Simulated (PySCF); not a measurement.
# At⁶³⁺, At⁶⁴⁺: ionisation energy in even-tempered 17s13p7d4f3g

Each state of astatine is computed at each level; their differences give the ionisation energy. How far do the methods differ?

The numbers are computed with PySCF 2.14.0 (unrestricted determinants in a Gaussian basis, no spin-orbit coupling in the energies), except any that are marked as measured or tabulated.

## Step 1: The system

- Element: astatine (Z = 85)
- Basis: an even-tempered Gaussian basis (17 s from 18 bohr⁻², ratio 2.5; 13 p from 24 bohr⁻², ratio 2.5; 7 d from 24 bohr⁻², ratio 2.5; 4 f from 87 bohr⁻², ratio 2.7; 3 g from 130 bohr⁻², ratio 2.7)
- Hamiltonian: the spin-free X2C one-electron Hamiltonian (Gaussian nucleus)
- State 1: At⁶³⁺: [Ar] 3d4, high-spin 5D determinant
- State 2: At⁶⁴⁺: [Ar] 3d3, high-spin 4F determinant
- Methods: UHF, LDA, PBE, PBE0, r2SCAN, PBEsol, BHandHLYP, MP2
- Core shells frozen in the correlated runs: outer shells: [Ne] (for At⁶³⁺)

The outer shells:

At63+ [Ar] 3d4
```
[Ar] core
3d [↑ ][↑ ][↑ ][↑ ][  ]
```

At64+ [Ar] 3d3
```
[Ar] core
3d [↑ ][↑ ][↑ ][  ][  ]
```

One driver process ran all states and methods and kept the integrals in memory. Each run is shown as a PySCF script that sums up its settings (the driver passes frozen orbitals as a list and adds second-order terms of double hybrids); the logs are those of the runs themselves. The driver starts from symmetry-adapted Hartree-Fock orbitals, holds the occupation by maximum overlap and uses a logarithmic radial grid for functionals, so a plain start would take other cycles.

The integrals over 146 functions and the set-up took 0.98 s of CPU time.

## Step 2: At⁶³⁺, method by method

UHF:

input.py

```python
from pyscf import gto, scf, dft, mp, cc
mol = gto.M(atom="At 0 0 0", charge=63, spin=4, symmetry="D2h",
            basis=gto.etbs([(0, 17, 18, 2.5), (1, 13, 24, 2.5), (2, 7, 24, 2.5), (3, 4, 87, 2.7), (4, 3, 130, 2.7)]),
            nucmod="G")
mf = scf.UHF(mol).sfx2c1e()
mf.irrep_nelec = {'Ag': (4, 3), 'B1g': (1, 0), 'B2g': (1, 0), 'B3g': (1, 0), 'B1u': (2, 2), 'B2u': (2, 2), 'B3u': (2, 2)}
mf.kernel()
```

The program printed:

```text
damping factor = 0
level_shift factor = 0
DIIS = <class 'pyscf.scf.diis.CDIIS'>
diis_start_cycle = 1
diis_space = 10
diis_damp = 0
SCF conv_tol = 1e-09
SCF conv_tol_grad = None
number electrons alpha = 13  beta = 9
cycle= 1 E= -18790.3501543147  delta_E= -0.00864  |g|= 0.051  |ddm|= 0.0105
cycle= 2 E= -18790.3501768414  delta_E= -2.25e-05  |g|= 0.00377  |ddm|= 0.000788
cycle= 3 E= -18790.3501770337  delta_E= -1.92e-07  |g|= 0.000148  |ddm|= 8.41e-05
cycle= 4 E= -18790.3501770339  delta_E= -2.76e-10  |g|= 6.99e-07  |ddm|= 3.46e-06
converged SCF energy = -18790.3501770339  <S^2> = 6.0000975  2S+1 = 5.000039
```

It used 13 s of CPU time after the integrals (shared host).

The occupied shells:

| shell | electrons | mean orbital energy (eV) | spread (eV) | rms radius (bohr) |
| --- | --- | --- | --- | --- |
| 1s α | 1 | -100901.5 | 0 | 0.0172 |
| 1s β | 1 | -100900.6 | 0 | 0.0172 |
| 2s α | 1 | -22133.8 | 0 | 0.0690 |
| 2s β | 1 | -22091.0 | 0 | 0.0690 |
| 2p α | 3 | -19601.8 | 2.624 | 0.0638 |
| 2p β | 3 | -19556.6 | 11.082 | 0.0638 |
| 3s α | 1 | -8415.7 | 0 | 0.169 |
| 3s β | 1 | -8363.6 | 0 | 0.169 |
| 3p α | 3 | -7669.3 | 5.542 | 0.171 |
| 3p β | 3 | -7606.6 | 13.424 | 0.171 |
| 3d α | 4 | -7008.5 | 13.954 | 0.153 |

⟨S²⟩ = 6.000, ⟨L²⟩ = 6.00.

Spin-orbit constants on these orbitals (cm⁻¹; bare nucleus, screened nucleus, mean field): 3d 516400, 455600, 451600. To first order in LS coupling the lowest level has J = 0 and lies 84.0 eV below the centre of the term.

Spin-orbit coupling is strong in this species (close to jj coupling), so the high-spin LS determinant is a model state, not a physical level.

LDA:

input.py, as changed from the run before:

```diff
@@ -4,3 +4,3 @@
             nucmod="G")
-mf = scf.UHF(mol).sfx2c1e()
+mf = dft.UKS(mol, xc="LDA,VWN").sfx2c1e()
 mf.irrep_nelec = {'Ag': (4, 3), 'B1g': (1, 0), 'B2g': (1, 0), 'B3g': (1, 0), 'B1u': (2, 2), 'B2u': (2, 2), 'B3u': (2, 2)}
```

The program printed:

```text
damping factor = 0
level_shift factor = 0
DIIS = <class 'pyscf.scf.diis.CDIIS'>
diis_start_cycle = 1
diis_space = 10
diis_damp = 0
SCF conv_tol = 1e-09
SCF conv_tol_grad = None
number electrons alpha = 13  beta = 9
XC functionals = LDA,VWN
    P. A. M. Dirac.,  Math. Proc. Cambridge Philos. Soc. 26, 376 (1930)
    F. Bloch.,  Z. Phys. 57, 545 (1929)
    S. H. Vosko, L. Wilk, and M. Nusair.,  Can. J. Phys. 58, 1200 (1980)
cycle= 1 E= -18778.9662112343  delta_E= -0.0317  |g|= 0.0983  |ddm|= 0.0336
cycle= 2 E= -18778.9662228865  delta_E= -1.17e-05  |g|= 0.00552  |ddm|= 0.000559
cycle= 3 E= -18778.9662229502  delta_E= -6.37e-08  |g|= 0.000223  |ddm|= 4.79e-05
cycle= 4 E= -18778.9662229504  delta_E= -1.78e-10  |g|= 2.43e-06  |ddm|= 2.61e-06
converged SCF energy = -18778.9662229504  <S^2> = 6.0000228  2S+1 = 5.0000091
```

CPU time 1.3 s on a shared host, the integrals not counted.

PBE:

input.py, as changed from the run before:

```diff
@@ -4,3 +4,3 @@
             nucmod="G")
-mf = dft.UKS(mol, xc="LDA,VWN").sfx2c1e()
+mf = dft.UKS(mol, xc="PBE").sfx2c1e()
 mf.irrep_nelec = {'Ag': (4, 3), 'B1g': (1, 0), 'B2g': (1, 0), 'B3g': (1, 0), 'B1u': (2, 2), 'B2u': (2, 2), 'B3u': (2, 2)}
```

The program printed:

```text
damping factor = 0
level_shift factor = 0
DIIS = <class 'pyscf.scf.diis.CDIIS'>
diis_start_cycle = 1
diis_space = 10
diis_damp = 0
SCF conv_tol = 1e-09
SCF conv_tol_grad = None
number electrons alpha = 13  beta = 9
XC functionals = PBE
    J. P. Perdew, K. Burke, and M. Ernzerhof.,  Phys. Rev. Lett. 77, 3865 (1996)
    J. P. Perdew, K. Burke, and M. Ernzerhof.,  Phys. Rev. Lett. 78, 1396 (1997)
    J. P. Perdew, K. Burke, and M. Ernzerhof.,  Phys. Rev. Lett. 77, 3865 (1996)
    J. P. Perdew, K. Burke, and M. Ernzerhof.,  Phys. Rev. Lett. 78, 1396 (1997)
cycle= 1 E= -18793.1159472938  delta_E= -0.0261  |g|= 0.0444  |ddm|= 0.0252
cycle= 2 E= -18793.115951611  delta_E= -4.32e-06  |g|= 0.00115  |ddm|= 0.000286
cycle= 3 E= -18793.1159516155  delta_E= -4.47e-09  |g|= 2.31e-05  |ddm|= 1.02e-05
cycle= 4 E= -18793.1159516155  delta_E= -7.28e-12  |g|= 1.51e-06  |ddm|= 2.2e-07
converged SCF energy = -18793.1159516155  <S^2> = 6.0000283  2S+1 = 5.0000113
```

CPU time 1.7 s on a shared host, the integrals not counted.

PBE0:

input.py, as changed from the run before:

```diff
@@ -4,3 +4,3 @@
             nucmod="G")
-mf = dft.UKS(mol, xc="PBE").sfx2c1e()
+mf = dft.UKS(mol, xc="PBE0").sfx2c1e()
 mf.irrep_nelec = {'Ag': (4, 3), 'B1g': (1, 0), 'B2g': (1, 0), 'B3g': (1, 0), 'B1u': (2, 2), 'B2u': (2, 2), 'B3u': (2, 2)}
```

The program printed:

```text
damping factor = 0
level_shift factor = 0
DIIS = <class 'pyscf.scf.diis.CDIIS'>
diis_start_cycle = 1
diis_space = 10
diis_damp = 0
SCF conv_tol = 1e-09
SCF conv_tol_grad = None
number electrons alpha = 13  beta = 9
XC functionals = PBE0
    C. Adamo and V. Barone.,  J. Chem. Phys. 110, 6158 (1999)
    M. Ernzerhof and G. E. Scuseria.,  J. Chem. Phys. 110, 5029 (1999)
cycle= 1 E= -18792.7050231411  delta_E= -0.0171  |g|= 0.0391  |ddm|= 0.0197
cycle= 2 E= -18792.7050265863  delta_E= -3.45e-06  |g|= 0.000657  |ddm|= 0.000281
cycle= 3 E= -18792.705026589  delta_E= -2.71e-09  |g|= 3.04e-05  |ddm|= 9.97e-06
cycle= 4 E= -18792.705026589  delta_E= -2.18e-11  |g|= 1.54e-06  |ddm|= 3.45e-07
converged SCF energy = -18792.705026589  <S^2> = 6.0000408  2S+1 = 5.0000163
```

CPU time 3.2 s on a shared host, the integrals not counted.

r2SCAN:

input.py, as changed from the run before:

```diff
@@ -4,3 +4,3 @@
             nucmod="G")
-mf = dft.UKS(mol, xc="PBE0").sfx2c1e()
+mf = dft.UKS(mol, xc="R2SCAN").sfx2c1e()
 mf.irrep_nelec = {'Ag': (4, 3), 'B1g': (1, 0), 'B2g': (1, 0), 'B3g': (1, 0), 'B1u': (2, 2), 'B2u': (2, 2), 'B3u': (2, 2)}
```

The program printed:

```text
damping factor = 0
level_shift factor = 0
DIIS = <class 'pyscf.scf.diis.CDIIS'>
diis_start_cycle = 1
diis_space = 10
diis_damp = 0
SCF conv_tol = 1e-09
SCF conv_tol_grad = None
number electrons alpha = 13  beta = 9
XC functionals = R2SCAN
    J. W. Furness, A. D. Kaplan, J. Ning, J. P. Perdew, and J. Sun.,  J. Phys. Chem. Lett. 11, 8208-8215 (2020)
    J. W. Furness, A. D. Kaplan, J. Ning, J. P. Perdew, and J. Sun.,  J. Phys. Chem. Lett. 11, 9248-9248 (2020)
    J. W. Furness, A. D. Kaplan, J. Ning, J. P. Perdew, and J. Sun.,  J. Phys. Chem. Lett. 11, 8208-8215 (2020)
    J. W. Furness, A. D. Kaplan, J. Ning, J. P. Perdew, and J. Sun.,  J. Phys. Chem. Lett. 11, 9248-9248 (2020)
cycle= 1 E= -18793.0900293225  delta_E= -0.0162  |g|= 0.0443  |ddm|= 0.0183
cycle= 2 E= -18793.0900327372  delta_E= -3.41e-06  |g|= 0.000943  |ddm|= 0.00026
cycle= 3 E= -18793.0900327397  delta_E= -2.46e-09  |g|= 3.63e-05  |ddm|= 8.34e-06
cycle= 4 E= -18793.0900327397  delta_E= -1.82e-11  |g|= 1.95e-06  |ddm|= 3.29e-07
converged SCF energy = -18793.0900327397  <S^2> = 6.0000553  2S+1 = 5.0000221
```

CPU time 4 s on a shared host, the integrals not counted.

PBEsol:

input.py, as changed from the run before:

```diff
@@ -4,3 +4,3 @@
             nucmod="G")
-mf = dft.UKS(mol, xc="R2SCAN").sfx2c1e()
+mf = dft.UKS(mol, xc="PBEsol").sfx2c1e()
 mf.irrep_nelec = {'Ag': (4, 3), 'B1g': (1, 0), 'B2g': (1, 0), 'B3g': (1, 0), 'B1u': (2, 2), 'B2u': (2, 2), 'B3u': (2, 2)}
```

The program printed:

```text
damping factor = 0
level_shift factor = 0
DIIS = <class 'pyscf.scf.diis.CDIIS'>
diis_start_cycle = 1
diis_space = 10
diis_damp = 0
SCF conv_tol = 1e-09
SCF conv_tol_grad = None
number electrons alpha = 13  beta = 9
XC functionals = PBEsol
    J. P. Perdew, A. Ruzsinszky, G. I. Csonka, O. A. Vydrov, G. E. Scuseria, L. A. Constantin, X. Zhou, and K. Burke.,  Phys. Rev. Lett. 100, 136406 (2008)
    J. P. Perdew, A. Ruzsinszky, G. I. Csonka, O. A. Vydrov, G. E. Scuseria, L. A. Constantin, X. Zhou, and K. Burke.,  Phys. Rev. Lett. 100, 136406 (2008)
cycle= 1 E= -18786.9549854128  delta_E= -0.0255  |g|= 0.0527  |ddm|= 0.0272
cycle= 2 E= -18786.9549911343  delta_E= -5.72e-06  |g|= 0.00251  |ddm|= 0.000345
cycle= 3 E= -18786.9549911487  delta_E= -1.44e-08  |g|= 0.000105  |ddm|= 2.11e-05
cycle= 4 E= -18786.9549911488  delta_E= -6.91e-11  |g|= 2.1e-06  |ddm|= 1.21e-06
converged SCF energy = -18786.9549911488  <S^2> = 6.000026  2S+1 = 5.0000104
```

CPU time 1.7 s on a shared host, the integrals not counted.

BHandHLYP:

input.py, as changed from the run before:

```diff
@@ -4,3 +4,3 @@
             nucmod="G")
-mf = dft.UKS(mol, xc="PBEsol").sfx2c1e()
+mf = dft.UKS(mol, xc="BHANDHLYP").sfx2c1e()
 mf.irrep_nelec = {'Ag': (4, 3), 'B1g': (1, 0), 'B2g': (1, 0), 'B3g': (1, 0), 'B1u': (2, 2), 'B2u': (2, 2), 'B3u': (2, 2)}
```

The program printed:

```text
damping factor = 0
level_shift factor = 0
DIIS = <class 'pyscf.scf.diis.CDIIS'>
diis_start_cycle = 1
diis_space = 10
diis_damp = 0
SCF conv_tol = 1e-09
SCF conv_tol_grad = None
number electrons alpha = 13  beta = 9
XC functionals = BHANDHLYP
    A. D. Becke.,  J. Chem. Phys. 98, 1372 (1993)
    Defined through Gaussian implementation.
cycle= 1 E= -18793.0368185218  delta_E= -0.0117  |g|= 0.0394  |ddm|= 0.0156
cycle= 2 E= -18793.0368249846  delta_E= -6.46e-06  |g|= 0.00134  |ddm|= 0.000462
cycle= 3 E= -18793.0368250013  delta_E= -1.67e-08  |g|= 8.22e-05  |ddm|= 2.5e-05
cycle= 4 E= -18793.0368250013  delta_E= -2.18e-11  |g|= 3.91e-06  |ddm|= 1.16e-06
converged SCF energy = -18793.0368250013  <S^2> = 6.0000539  2S+1 = 5.0000216
```

It used 3.2 s of CPU time after the integrals (shared host).

MP2 (outer shells):

input.py, as changed from the run before:

```diff
@@ -4,4 +4,5 @@
             nucmod="G")
-mf = dft.UKS(mol, xc="BHANDHLYP").sfx2c1e()
+mf = scf.UHF(mol).sfx2c1e()
 mf.irrep_nelec = {'Ag': (4, 3), 'B1g': (1, 0), 'B2g': (1, 0), 'B3g': (1, 0), 'B1u': (2, 2), 'B2u': (2, 2), 'B3u': (2, 2)}
 mf.kernel()
+mp.UMP2(mf, frozen=5).kernel()
```

No log was kept for this step.

CPU time 1.7 s on a shared host, the integrals not counted.

With 12 electrons correlated, the MP2 correlation energy is -0.50428 hartree (-0.17103 same spin, -0.33326 opposite spin); the SCS form gives -0.45692. Largest pairs of shells: 3p-3d -0.1934, 3p-3p -0.1740, 3s-3p -0.0509, 3d-3d -0.0445, 3s-3d -0.0334.

Radial density 4πr²ρ of At⁶³⁺ at UHF, without picture-change correction:

| r (bohr) | density | spin density |
| --- | --- | --- |
| 0.000333 | 6.29 | 0.000 |
| 0.000560 | 12.2 | 0.000 |
| 0.000942 | 22.8 | -0.001 |
| 0.00158 | 41.0 | -0.001 |
| 0.00267 | 68.6 | -0.002 |
| 0.00448 | 102 | -0.003 |
| 0.00754 | 125 | -0.003 |
| 0.0127 | 117 | 0.013 |
| 0.0213 | 105 | 0.205 |
| 0.0359 | 143 | 1.923 |
| 0.0604 | 130 | 11.003 |
| 0.102 | 83.6 | 28.782 |
| 0.171 | 78.4 | 20.632 |
| 0.287 | 7.18 | 1.658 |
| 0.483 | 0.0248 | 0.007 |

(Part 1 of 2 ends here.)
